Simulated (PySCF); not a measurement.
# GeSiH3Cl3 (SMILES Cl[Si](Cl)(Cl)[GeH3]): levels of theory compared

Wanted: a comparison of 6 runs (HF/STO-3G, HF/def2-SVP, B3LYP/6-31G*, BLYP/def2-SVP, PBE0/def2-SVP, PBE0/def2-TZVP) of GeSiH3Cl3. Input form: a Python script.

The results are computed with PySCF 2.14.0.

### 1 The system as given

GeSiH3Cl3: 8 atoms, total charge 0, spin state singlet. SMILES: `Cl[Si](Cl)(Cl)[GeH3]`. The shape is that of a PBE0-D4/def2-TZVP optimisation.

Bond lengths: Cl1–Si2 2.043 Å, Si2–Cl3 2.043 Å, Si2–Cl4 2.043 Å, Si2–Ge5 2.371 Å, Ge5–H6 1.534 Å, Ge5–H7 1.534 Å, Ge5–H8 1.534 Å. Some angles: Cl1–Si2–Cl3 108.2°, Cl1–Si2–Cl4 108.2°, Cl1–Si2–Ge5 110.8°, Cl3–Si2–Cl4 108.2°, Cl3–Si2–Ge5 110.7°, Cl4–Si2–Ge5 110.8°, Si2–Ge5–H6 108.8°, Si2–Ge5–H7 108.7°, Si2–Ge5–H8 108.8°, H6–Ge5–H7 110.2°.

### 2 Energy and forces at HF/STO-3G (run 1)

Input file job.py:

```python
from pyscf import gto

system = gto.M(
    atom='''
Cl  -1.199400  -2.142700   0.966600
Si   0.265200  -1.076200   0.022500
Cl   2.019000  -1.375800   1.026800
Cl   0.478300  -1.822000  -1.867500
Ge  -0.282500   1.230200  -0.041100
H   -0.430300   1.741700   1.397300
H    0.844300   1.984600  -0.757800
H   -1.602600   1.403000  -0.802400
''',
    max_memory=1860,
    verbose=4,
    basis='sto-3g',
)

calc0 = system.RHF()
calc0.conv_tol = 1e-10
calc0.kernel()
if not calc0.converged:
    calc0 = calc0.newton().run(calc0.mo_coeff, calc0.mo_occ)

e_tot = calc0.e_tot
print('Final energy', e_tot)
grad = calc0.nuc_grad_method().kernel()
calc0.analyze()
```

Run with:

```console
$ OMP_NUM_THREADS=1 python job.py
```

Log:

```text
PySCF version 2.14.0

[... 76 lines left out ...]
One-electron Energy =                -6607.298040995407973
[... 13 lines left out ...]
MO #9   energy= -45.5046428130256  occ= 2
[... 11 lines left out ...]
MO #21  energy= -7.81526880167841  occ= 2
[... 11 lines left out ...]
MO #33  energy= -0.731885782981448 occ= 2
[... 11 lines left out ...]
MO #45  energy= -0.430475107505859 occ= 2
[... 11 lines left out ...]
MO #57  energy= 0.500772570525243  occ= 0
[... 68 lines left out ...]
Dipole moment(X, Y, Z, Debye): -0.85795,  3.60509, -0.09983
```

Wall time 4.5 s (1 thread of Intel Xeon Platinum 8488C (Sapphire Rapids), shared host); peak memory 0.13 GiB.

### 3 Energy and gradient at HF/def2-SVP (run 2)

Input file calc.py:

```python
# Cl[Si](Cl)(Cl)[GeH3]
from pyscf import gto

mol = gto.M(
    atom='''
Cl  -1.199400  -2.142700   0.966600
Si   0.265200  -1.076200   0.022500
Cl   2.019000  -1.375800   1.026800
Cl   0.478300  -1.822000  -1.867500
Ge  -0.282500   1.230200  -0.041100
H   -0.430300   1.741700   1.397300
H    0.844300   1.984600  -0.757800
H   -1.602600   1.403000  -0.802400
''',
    verbose=3,
    basis='def2-svp',
    max_memory=1860,
    spin=0,
)

calc0 = mol.RHF()
calc0.conv_tol = 1e-10
calc0.kernel()
if not calc0.converged:
    calc0 = calc0.newton().run(calc0.mo_coeff, calc0.mo_occ)

energy = calc0.e_tot
print(f'total energy: {energy:.8f} hartree')
grad = calc0.nuc_grad_method().kernel()
calc0.analyze()
```

Run with:

```console
$ OMP_NUM_THREADS=1 python calc.py
```

Log:

```text
converged SCF energy = -3743.91050284513
[... 28 lines left out ...]
MO #19  energy= -8.04358885842752  occ= 2
[... 19 lines left out ...]
MO #39  energy= -0.684443438288608 occ= 2
[... 19 lines left out ...]
MO #59  energy= 0.368765324097782  occ= 0
[... 19 lines left out ...]
MO #79  energy= 0.983785576360888  occ= 0
[... 19 lines left out ...]
MO #99  energy= 1.26227983100019   occ= 0
[... 19 lines left out ...]
MO #119 energy= 3.06778439355652   occ= 0
[... 9 lines left out ...]
Dipole moment(X, Y, Z, Debye): -0.40807,  1.71173, -0.04776
```

Wall time 15 s (1 thread of Intel Xeon Platinum 8488C (Sapphire Rapids), shared host); peak memory 0.31 GiB.

### 4 Energy and forces at B3LYP/6-31G(d) (Cartesian functions) (run 3)

Input file geometry.xyz:

```xyz
8
Cl3GeH3Si
Cl    -1.199400    -2.142700     0.966600
Si     0.265200    -1.076200     0.022500
Cl     2.019000    -1.375800     1.026800
Cl     0.478300    -1.822000    -1.867500
Ge    -0.282500     1.230200    -0.041100
H     -0.430300     1.741700     1.397300
H      0.844300     1.984600    -0.757800
H     -1.602600     1.403000    -0.802400
```

Input file input.py:

```python
from pyscf import gto, dft

mol = gto.M(
    atom='geometry.xyz',
    verbose=4,
    basis='6-31g*',
    charge=0,
    max_memory=1860,
    cart=True,
)

mf = dft.RKS(mol)
mf.xc = 'b3lyp'
mf.grids.level = 5
mf.conv_tol = 1e-10
mf.kernel()
if not mf.converged:
    mf = mf.newton().run(mf.mo_coeff, mf.mo_occ)

etot = mf.e_tot
print('E = %.10f Eh' % etot)
grad = mf.nuc_grad_method().kernel()
dip = mf.dip_moment()
pop, q = mf.mulliken_pop()
```

Run with:

```console
$ OMP_NUM_THREADS=1 python input.py
```

Log:

```text
PySCF version 2.14.0

[... 77 lines left out ...]
converged SCF energy = -3748.80282354146
[... 13 lines left out ...]
Dipole moment(X, Y, Z, Debye): -0.44735,  1.87790, -0.05231
[... 126 lines left out ...]
charge of    7H =      0.05367
```

Run time: 58 s. Hardware: 1 thread of Intel Xeon Platinum 8488C (Sapphire Rapids), shared host; peak memory 1.2 GiB.

Runs 4 to 5 aren't shown in full; the table further down has their settings and results.

### 5 Energy and gradient at PBE0/def2-TZVP (run 6)

Input file input.py:

```python
import pyscf.grad
from pyscf import gto, dft

mol = gto.Mole()
mol.atom = '''
Cl    -2.266538    -4.049116     1.826609
Si     0.501155    -2.033723     0.042519
Cl     3.815357    -2.599885     1.940371
Cl     0.903856    -3.443081    -3.529064
Ge    -0.533848     2.324741    -0.077668
H     -0.813149     3.291336     2.640514
H      1.595496     3.750350    -1.432034
H     -3.028475     2.651286    -1.516316
'''
mol.max_memory = 1860
mol.basis = 'def2-tzvp'
mol.unit = 'bohr'
mol.verbose = 4
mol.charge = 0
mol.build()

mf = dft.RKS(mol)
mf.xc = 'pbe0'
mf.conv_tol = 1e-10
mf.grids.level = 5
mf.kernel()
if not mf.converged:
    mf = mf.newton().run(mf.mo_coeff, mf.mo_occ)

etot = mf.e_tot
print('Final energy', etot)
grad = mf.Gradients().kernel()
dip = mf.dip_moment()
pop, q = mf.mulliken_pop()
```

Run with:

```console
$ OMP_NUM_THREADS=1 python input.py
```

Log:

```text
PySCF version 2.14.0

[... 75 lines left out ...]
converged SCF energy = -3748.27666349568
Final energy -3748.2766634956824
[... 12 lines left out ...]
Dipole moment(X, Y, Z, Debye): -0.34847,  1.46224, -0.04082
[... 223 lines left out ...]
charge of    7H =      0.03645
```

It took 3.7 min on 1 thread of Intel Xeon Platinum 8488C (Sapphire Rapids), shared host; peak memory 1.8 GiB.

### 6 All runs side by side

| run | level | Cartesian functions | integration grid | energy (Eh) | dipole moment (D) | HOMO energy (eV) | LUMO energy (eV) | wall time |
| --- | --- | --- | --- | --- | --- | --- | --- | --- |
| 1 | HF/STO-3G | no | – | -3703.040614 | 3.71 | -9.76 | 6.31 | 4.5 s |
| 2 | HF/def2-SVP | no | – | -3743.910503 | 1.76 | -11.19 | 3.32 | 15 s |
| 3 | B3LYP/6-31G* (Cartesian functions) | yes | 5 | -3748.802824 | 1.93 | -8.33 | -0.70 | 58 s |
| 4 | BLYP/def2-SVP | no | 5 | -3748.280442 | 1.23 | -6.96 | -0.80 | 36 s |
| 5 | PBE0/def2-SVP | no | 5 | -3747.431377 | 1.56 | -8.43 | -0.07 | 36 s |
| 6 | PBE0/def2-TZVP | no | 5 | -3748.276663 | 1.50 | -8.49 | -0.35 | 3.7 min |

### 7 Summary of results

| quantity | value |
| --- | --- |
| run 6: total energy | -3748.27666 Eh |
| run 6: dipole moment | 1.50 D |
| run 6: HOMO energy | -8.49 eV |
| run 6: LUMO energy | -0.35 eV |
| run 6: HOMO–LUMO gap | 8.14 eV |
| run 6: largest force on an atom | 0.024 eV/Å |

In words: The dipole moment (its size) runs from 1.23 D (BLYP/def2-SVP) to 3.71 D (HF/STO-3G). The two ends differ in method and basis. The HOMO–LUMO gap runs from 6.15 eV (BLYP/def2-SVP) to 16.07 eV (HF/STO-3G). Totals of different functionals can't be ranked against each other. In run 1 the basis is minimal, so the values are rough. All runs together took 6.2 min, the longest 3.7 min.
